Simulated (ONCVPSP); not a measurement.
**Pseudopotential generation for tellurium: ONCV, PBE**

Task: generate the file, and judge it by its errors in other configurations, its logarithmic derivatives, its ghosts and its cutoff.

The numbers are computed with ONCVPSP 4.0.1.1 (patched build) (PBE, scalar-relativistic, spin-unpolarised reference atom).

### 1 The atom and the settings

Typed settings, in words:

```
element                 : tellurium (Te, Z = 52)
type                    : optimised norm-conserving Vanderbilt (ONCV)
frozen core             : [Ar] 3d10
valence charge          : 24
reference configuration : 4s2 4p6 4d10 5s2 5p4
partial waves           : 4s+5s: rc 1.50 bohr, ncon 4, nbas 7, qcut 6.7 1/bohr, 3 projectors, debl 2.5 Ha; 4p+5p: rc 1.20 bohr, ncon 4, nbas 7, qcut 10.1 1/bohr, 2 projectors; 4d: rc 0.90 bohr, ncon 3, nbas 7, qcut 8.9 1/bohr, 3 projectors, debl 3.6 Ha
local potential         : polynomial inside 0.75 bohr (lpopt 5, dvloc0 0 Ha)
core correction         : not asked for
```

An earlier all-electron run gives the scale for the radii.

All-electron outer shells of the reference configuration (PBE, scalar-relativistic, ld1.x):

```
shell  level (eV)  outermost node (bohr)  outermost maximum (bohr)
   3p     -803.91                   0.13                      0.29
   3d     -560.05                      –                      0.24
   4s     -164.39                   0.38                      0.70
   4p     -114.41                   0.38                      0.74
   4d      -41.65                   0.36                      0.81
   5s      -15.11                   0.91                      1.80
   5p       -5.95                   1.00                      2.17
```

### 2 The generation run

File Te.dat:

```
# ATOM AND REFERENCE CONFIGURATION
# atsym  z   nc   nv     iexc    psfile
  Te 52.00    6    5        4      upf
#
#   n    l    f
    1    0    2.00
    2    0    2.00
    2    1    6.00
    3    0    2.00
    3    1    6.00
    3    2   10.00
    4    0    2.00
    4    1    6.00
    4    2   10.00
    5    0    2.00
    5    1    4.00
#
# PSEUDOPOTENTIAL AND OPTIMIZATION
# lmax
    2
#
#   l,   rc,      ep,       ncon, nbas, qcut
    0    1.50    0.00    4    7    6.70
    1    1.20    0.00    4    7   10.10
    2    0.90    0.00    3    7    8.90
#
# LOCAL POTENTIAL
# lloc, lpopt,  rc(5),   dvloc0
    4    5    0.75    0.00
#
# VANDERBILT-KLEINMAN-BYLANDER PROJECTORs
# l, nproj, debl
    0    3    2.50
    1    2    0.80
    2    3    3.60
#
# MODEL CORE CHARGE
# icmod, fcfact, rcfact
    0    0.00    0.00
#
# LOG DERIVATIVE ANALYSIS
# epsh1, epsh2, depsh
   -8.00    5.00    0.04
#
# OUTPUT GRID
# rlmax, drl
    6.00    0.01
#
# TEST CONFIGURATIONS
# ncnf
    4
# nvcnf
#   n    l    f
    5
    4    0    2.00
    4    1    6.00
    4    2   10.00
    5    0    2.00
    5    1    3.00
#
    5
    4    0    2.00
    4    1    6.00
    4    2   10.00
    5    0    2.00
    5    1    2.00
#
    5
    4    0    2.00
    4    1    6.00
    4    2   10.00
    5    0    2.00
    5    1    1.00
#
    5
    4    0    1.00
    4    1    6.00
    4    2   10.00
    5    0    2.00
    5    1    4.00
#
```

Command:

```
oncvpsp.x < Te.dat > Te.out
```

Output in Te.out (without the consistency checks and plot data):

```text
ONCVPSP  (Optimized Norm-Conservinng Vanderbilt PSeudopotential)
scalar-relativistic version 4.0.1.1, modified

#   n    l    f        energy (Ha)
    1    0    2.00    -1.1623554E+03
    2    0    2.00    -1.7824669E+02
    2    1    6.00    -1.6000618E+02
    3    0    2.00    -3.5471808E+01
    3    1    6.00    -2.9543182E+01
    3    2   10.00    -2.0581524E+01
    4    0    2.00    -6.0411404E+00
    4    1    6.00    -4.2044566E+00
    4    2   10.00    -1.5307180E+00
    5    0    2.00    -5.5523108E-01
    5    1    4.00    -2.1877984E-01

Reference configufation results
  iterations    25
  all-electron total energy (Ha)   -6.79448158D+03

Begin loop to  construct optimized pseudo wave functions
and semi-local pseudopoentials for all angular momenta

   Wellstate for l =  0  n =  7
     eigenvalue =   1.9448
     asymptotic potential =   2.4448
     half-point radius =  3.9308

Calculating optimized projector #   1

 for l=   0

    Fraction of norm inside rc  0.989988
    Optimizing pswf for qcut=   6.70 a_B^-1,  ecut=  22.43 Ha
    Residual kinetic energy error=  4.96D-05 Ha

    Energy error per electron        Cutoff
         Ha          eV             Ha
         0.01000     0.27211       10.51
         0.00100     0.02721       13.15
         0.00010     0.00272       17.54
         0.00001     0.00027       53.10

Calculating optimized projector #   2

 for l=   0

    Fraction of norm inside rc  0.193634
    Optimizing pswf for qcut=   6.70 a_B^-1,  ecut=  22.43 Ha
    Residual kinetic energy error=  6.19D-04 Ha

    Energy error per electron        Cutoff
         Ha          eV             Ha
         0.01000     0.27211        9.47
         0.00100     0.02721       20.15
         0.00010     0.00272       62.83
         0.00001     0.00027       79.02

Calculating optimized projector #   3

 for l=   0

    Fraction of norm inside rc  0.078676
    Optimizing pswf for qcut=   6.70 a_B^-1,  ecut=  22.43 Ha
    Residual kinetic energy error=  8.02D-04 Ha

    Energy error per electron        Cutoff
         Ha          eV             Ha
         0.01000     0.27211        9.65
         0.00100     0.02721       21.55
         0.00010     0.00272       41.67
         0.00001     0.00027       73.66

Calculating optimized projector #   1

 for l=   1

    Fraction of norm inside rc  0.900080
    Optimizing pswf for qcut=  10.10 a_B^-1,  ecut=  51.00 Ha
    Residual kinetic energy error=  2.82D-05 Ha

    Energy error per electron        Cutoff
         Ha          eV             Ha
         0.01000     0.27211       20.58
         0.00100     0.02721       33.29
         0.00010     0.00272       45.66
         0.00001     0.00027       89.69

Calculating optimized projector #   2

 for l=   1

    Fraction of norm inside rc  0.040165
    Optimizing pswf for qcut=  10.10 a_B^-1,  ecut=  51.00 Ha
    Residual kinetic energy error=  2.29D-05 Ha

    Energy error per electron        Cutoff
         Ha          eV             Ha
         0.01000     0.27211       17.03
         0.00100     0.02721       22.98
         0.00010     0.00272       43.98
         0.00001     0.00027       67.59

   Wellstate for l =  2  n =  6
     eigenvalue =   2.0693
     asymptotic potential =   2.5693
     half-point radius =  3.2987

   Wellstate for l =  2  n =  7
     eigenvalue =   5.6693
     asymptotic potential =   6.1693
     half-point radius =  2.7217

Calculating optimized projector #   1

 for l=   2

    Fraction of norm inside rc  0.477459
    Optimizing pswf for qcut=   8.91 a_B^-1,  ecut=  39.70 Ha
    Residual kinetic energy error=  1.02D-02 Ha

    Energy error per electron        Cutoff
         Ha          eV             Ha
         0.01000     0.27211       39.83
         0.00100     0.02721      125.84
         0.00010     0.00272      242.28

Calculating optimized projector #   2

 for l=   2

    Fraction of norm inside rc  0.043704
    Optimizing pswf for qcut=   8.91 a_B^-1,  ecut=  39.70 Ha
    Residual kinetic energy error=  3.16D-03 Ha

    Energy error per electron        Cutoff
         Ha          eV             Ha
         0.01000     0.27211       34.11
         0.00100     0.02721       44.83
         0.00010     0.00272       79.44
         0.00001     0.00027      158.19

Calculating optimized projector #   3

 for l=   2

    Fraction of norm inside rc  0.035351
    Optimizing pswf for qcut=   8.91 a_B^-1,  ecut=  39.70 Ha
    Residual kinetic energy error=  8.61D-03 Ha

    Energy error per electron        Cutoff
         Ha          eV             Ha
         0.01000     0.27211       38.89
         0.00100     0.02721       49.95
         0.00010     0.00272       61.63
         0.00001     0.00027      277.37

Construct Vanderbilt / Kleinmman-Bylander projectors

B matrix Hermiticity error, ll=   0
   1   2    1.2633E-03
   1   3    1.2118E-03
   2   3   -1.8207E-04

  Orthonormal projector coefficients  3.1046E+01  9.1715E+00  1.9158E+00

B matrix Hermiticity error, ll=   1
   1   2    6.6068E-04

  Orthonormal projector coefficients  1.9412E+01  2.9379E+00

B matrix Hermiticity error, ll=   2
   1   2   -5.7441E-04
   1   3    1.1784E-03
   2   3    2.1851E-04

  Orthonormal projector coefficients  5.9108E+02  1.0064E+01  1.3688E+00

Pseudoatom total energy -268.800057

Diagnostic tests using Vanderbilt-Kleinman-Bylander pseudopotentials
  1 or more projectors used as specified by nproj input data

   l    rcore       rmatch      e in        delta e   norm test  slope test

   0   1.5008252   1.5463935  -6.0411404   0.0000059   1.0003575   1.0003118
   0   1.5008252   1.5463935  -0.5552311   0.0000023   1.0000570   1.0000420
   0   1.5008252   1.5463935   1.9447689   0.0000304   1.0003362   1.0003362

   1   1.2028316   1.2393522  -4.2044566  -0.0000083   1.0002665   1.0002812
   1   1.2028316   1.2393522  -0.2187798   0.0000204   1.0001169   1.0001000

   2   0.9026134   0.9300187  -1.5307180  -0.0001754   1.0001870   0.9999373
   2   0.9026134   0.9300187   2.0692820  -0.0000535   1.0006347   1.0006347
   2   0.9026134   0.9300187   5.6692820   0.0001168   1.0008386   1.0008386

 Testing for bound ghosts
   n   l    E NL Schr. Eq   E Basis Diag.   E Cutoff

   1   0       -6.041135       -6.041134    118.12
   2   0       -0.555229       -0.541740    118.12

   2   1       -4.204465       -4.204460    154.78
   3   1       -0.218759       -0.043470    154.78

   3   2       -1.530893       -1.520252    421.92

 Testing for highly-localized positive-energy ghosts
       l    <radius>/rc     E Basis Diag.   E Cutoff

       0        0.243619        8.952299    118.12  WARNING - GHOST(+)

       2        0.940221      106.968900    421.92  WARNING - GHOST(+)

       2        0.619069      732.041885    421.92  WARNING - GHOST(+)

Test configuration 0

   n   l     f        eae           eps        diff
   1   0  2.0000-1162.35542702
   2   0  2.0000 -178.24669001
   2   1  6.0000 -160.00617970
   3   0  2.0000  -35.47180848
   3   1  6.0000  -29.54318162
   3   2 10.0000  -20.58152409
   4   0  2.0000   -6.04114043   -6.04113453    5.90D-06
   4   1  6.0000   -4.20445660   -4.20446487   -8.27D-06
   4   2 10.0000   -1.53071796   -1.53089335   -1.75D-04
   5   0  2.0000   -0.55523108   -0.55522880    2.28D-06
   5   1  4.0000   -0.21877984   -0.21875941    2.04D-05

    Total energies and differences
      AE_ref= -6.79448158D+03  AE_tst= -6.79448158D+03  dif=  0.00D+00
      PS_ref= -2.68800057D+02  PS_tst= -2.68800057D+02  dif=  1.14D-13
      PSP excitation error= -1.14D-13

Test configuration 1

   n   l     f        eae           eps        diff
   1   0  2.0000-1162.69189848
   2   0  2.0000 -178.58157394
   2   1  6.0000 -160.34125294
   3   0  2.0000  -35.80595409
   3   1  6.0000  -29.87734254
   3   2 10.0000  -20.91568308
   4   0  2.0000   -6.37386034   -6.37401590   -1.56D-04
   4   1  6.0000   -4.53702394   -4.53701568    8.26D-06
   4   2 10.0000   -1.86233163   -1.86247906   -1.47D-04
   5   0  2.0000   -0.86152193   -0.86152631   -4.38D-06
   5   1  3.0000   -0.50283714   -0.50280442    3.27D-05

    Total energies and differences
      AE_ref= -6.79448158D+03  AE_tst= -6.79412405D+03  dif=  3.58D-01
      PS_ref= -2.68800057D+02  PS_tst= -2.68442459D+02  dif=  3.58D-01
      PSP excitation error= -6.66D-05

Test configuration 2

   n   l     f        eae           eps        diff
   1   0  2.0000-1163.08063762
   2   0  2.0000 -178.96723614
   2   1  6.0000 -160.72726474
   3   0  2.0000  -36.19016583
   3   1  6.0000  -30.26158127
   3   2 10.0000  -21.29992836
   4   0  2.0000   -6.75512185   -6.75572011   -5.98D-04
   4   1  6.0000   -4.91791573   -4.91792495   -9.21D-06
   4   2 10.0000   -2.24124864   -2.24134410   -9.55D-05
   5   0  2.0000   -1.20225398   -1.20228949   -3.55D-05
   5   1  2.0000   -0.81967105   -0.81962372    4.73D-05

    Total energies and differences
      AE_ref= -6.79448158D+03  AE_tst= -6.79346532D+03  dif=  1.02D+00
      PS_ref= -2.68800057D+02  PS_tst= -2.67783593D+02  dif=  1.02D+00
      PSP excitation error= -1.99D-04

Test configuration 3

   n   l     f        eae           eps        diff
   1   0  2.0000-1163.51337061
   2   0  2.0000 -179.39520717
   2   1  6.0000 -161.15576470
   3   0  2.0000  -36.61586663
   3   1  6.0000  -30.68732196
   3   2 10.0000  -21.72568818
   4   0  2.0000   -7.17609758   -7.17747510   -1.38D-03
   4   1  6.0000   -5.33824560   -5.33831834   -7.27D-05
   4   2 10.0000   -2.65840698   -2.65842402   -1.70D-05
   5   0  2.0000   -1.56894548   -1.56904870   -1.03D-04
   5   1  1.0000   -1.16154976   -1.16148759    6.22D-05

    Total energies and differences
      AE_ref= -6.79448158D+03  AE_tst= -6.79247682D+03  dif=  2.00D+00
      PS_ref= -2.68800057D+02  PS_tst= -2.66794892D+02  dif=  2.01D+00
      PSP excitation error= -4.06D-04

Test configuration 4

   n   l     f        eae           eps        diff
   1   0  2.0000-1163.20531954
   2   0  2.0000 -179.05069941
   2   1  6.0000 -160.81290447
   3   0  2.0000  -36.25806680
   3   1  6.0000  -30.32948507
   3   2 10.0000  -21.36840957
   4   0  1.0000   -6.71883204   -6.76287195   -4.40D-02
   4   1  6.0000   -4.86402712   -4.88071108   -1.67D-02
   4   2 10.0000   -2.14724643   -2.15178607   -4.54D-03
   5   0  2.0000   -0.94674704   -0.94854668   -1.80D-03
   5   1  4.0000   -0.55846960   -0.55887528   -4.06D-04

    Total energies and differences
      AE_ref= -6.79448158D+03  AE_tst= -6.78811080D+03  dif=  6.37D+00
      PS_ref= -2.68800057D+02  PS_tst= -2.62404525D+02  dif=  6.40D+00
      PSP excitation error= -2.48D-02
```

Wall time 7 s (1 thread of Neoverse-N1, shared host).

Partial waves on a coarse radial grid (AE all-electron, PS pseudo):

```
r (bohr)    4d AE   4d PS
   0.075  -0.2225  0.0044
   0.150  -0.5491  0.0341
   0.225  -0.5594  0.1093
   0.300  -0.3062  0.2370
   0.375   0.0531  0.4065
   0.450   0.4051  0.5970
   0.525   0.6939  0.7862
   0.600   0.9025  0.9504
   0.675   1.0326  1.0642
   0.750   1.0969  1.1147
   0.825   1.1103  1.1143
   0.900   1.0873  1.0871
   0.975   1.0398  1.0396
   1.050   0.9770  0.9768
   1.125   0.9059  0.9057
   1.200   0.8315  0.8313
   1.275   0.7572  0.7570
   1.350   0.6851  0.6850
   1.425   0.6169  0.6168
   1.500   0.5532  0.5531
   1.575   0.4945  0.4944
   1.650   0.4409  0.4408
   1.725   0.3923  0.3922
   1.800   0.3484  0.3483
   1.875   0.3089  0.3088
   1.950   0.2735  0.2734
```

### 3 Transferability, from the output's test configurations

The tests as a table, with energies relative to 4s2 4p6 4d10 5s2 5p4.

| valence configuration | charge | ΔE all-electron (eV) | error AE − PS (meV) |
| --- | --- | --- | --- |
| 4s2 4p6 4d10 5s2 5p3 | +1 | 9.729 | -1.8 |
| 4s2 4p6 4d10 5s2 5p2 | +2 | 27.654 | -5.4 |
| 4s2 4p6 4d10 5s2 5p1 | +3 | 54.552 | -11 |
| 4s1 4p6 4d10 5s2 5p4 | +1 | 173.356 | -675 |

### 4 Logarithmic derivatives

Taken from the files of the generation run. The phase is arctan(r·R′/R) of the radial function R, unwrapped, with energies in Ha. A pole is an energy at which the radial function vanishes at the test radius. The pseudo phase is shifted by a multiple of π to meet the all-electron one at the reference energy. Levels narrower than the energy grid can be missing from the poles. The last column is the largest difference on the grid between −0.5 and +0.5 Ha.

| channel | radius (bohr) | reference (Ha) | poles AE | poles PS | window around the reference with phases within 0.05 rad (Ha) | largest difference near zero (rad) |
| --- | --- | --- | --- | --- | --- | --- |
| s | 1.52 | -0.56 | -5.88 | -5.88 | the whole range | 0.000 |
| p | 1.22 | -0.22 | -2.90 | -2.90 | the whole range | 0.000 |
| d | 0.91 | -1.53 | none | none | the whole range | 0.000 |

Phases (rad) along the scan:

| E (Ha) | p AE | p PS | s AE | s PS |
| --- | --- | --- | --- | --- |
| -7.96 | 1.133 | 1.133 | 1.301 | 1.301 |
| -7.24 | 1.032 | 1.032 | 1.242 | 1.242 |
| -6.52 | 0.831 | 0.831 | 0.945 | 0.945 |
| -5.80 | 0.317 | 0.317 | -1.614 | -1.614 |
| -5.08 | -0.682 | -0.682 | -1.774 | -1.774 |
| -4.36 | -1.235 | -1.235 | -1.844 | -1.844 |
| -3.64 | -1.454 | -1.454 | -1.912 | -1.912 |
| -2.92 | -1.569 | -1.569 | -2.001 | -2.001 |
| -2.20 | -1.646 | -1.646 | -2.142 | -2.142 |
| -1.48 | -1.709 | -1.709 | -2.409 | -2.409 |
| -0.76 | -1.767 | -1.767 | -2.973 | -2.973 |
| -0.04 | -1.830 | -1.830 | -3.734 | -3.734 |
| 0.68 | -1.905 | -1.905 | -4.178 | -4.178 |
| 1.40 | -2.006 | -2.006 | -4.388 | -4.388 |
| 2.12 | -2.157 | -2.157 | -4.504 | -4.504 |
| 2.84 | -2.410 | -2.413 | -4.578 | -4.578 |
| 3.56 | -2.853 | -2.861 | -4.630 | -4.630 |
| 4.28 | -3.448 | -3.461 | -4.671 | -4.671 |
| 5.00 | -3.906 | -3.918 | -4.705 | -4.705 |

### 5 Convergence and ghost test

From the same output: the cutoffs (Ha) at which the residual kinetic energy of the hardest occupied pseudo-wave falls to 1 and 0.1 mHa per electron are 126 Ha and 242 Ha.

The program's own ghost test: no bound ghost flagged; GHOST(+) flagged for s at 243.6 eV, d at 2910.8 eV, d at 19919.9 eV.

Cutoff (Ha) at which the first wave of each channel reaches a given error (Ha per electron):

```csv
error,s,p,d
1.0e-02,10.5,20.6,39.8
3.2e-03,11.9,23.2,49.3
1.0e-03,13.2,33.3,125.8
3.2e-04,14.4,41.2,213.0
1.0e-04,17.5,45.7,242.3
3.2e-05,32.7,51.0,328.4
```

### 6 Summary of results

```
                                                quantity                                                                value
  cutoffs for 1 and 0.1 mHa per electron, occupied waves                                                    126 Ha and 242 Ha
                                            bound ghosts                                                           none found
                                          GHOST(+) flags  s at 244 eV, d at 2911 eV (1 near or above the test basis's cutoff)
                            largest test error (AE − PS)                                   -675 meV, for 4s1 4p6 4d10 5s2 5p4
largest phase difference near zero energy, channels read                                                            0.000 rad
```

In words: The worst unpolarised test, 4s1 4p6 4d10 5s2 5p4, is off by 675 meV on 173.4 eV; by total energies transferability rates as poor. That test lies far up in energy; among those under 40 eV, nearer to bonding, the largest error is 5.4 meV. By its cutoff, 126 Ha for the looser tolerance, it is very hard. At the looser tolerance the 4d wave is the slowest; 4p needs 33 Ha. No bound ghost shows below the valence levels. Near zero energy the phases of the channels with partial waves agree within 0.001 rad. The program also flags highly localised states, GHOST(+) (s, d). These are tests on the free atom; a crystal test is still owed.
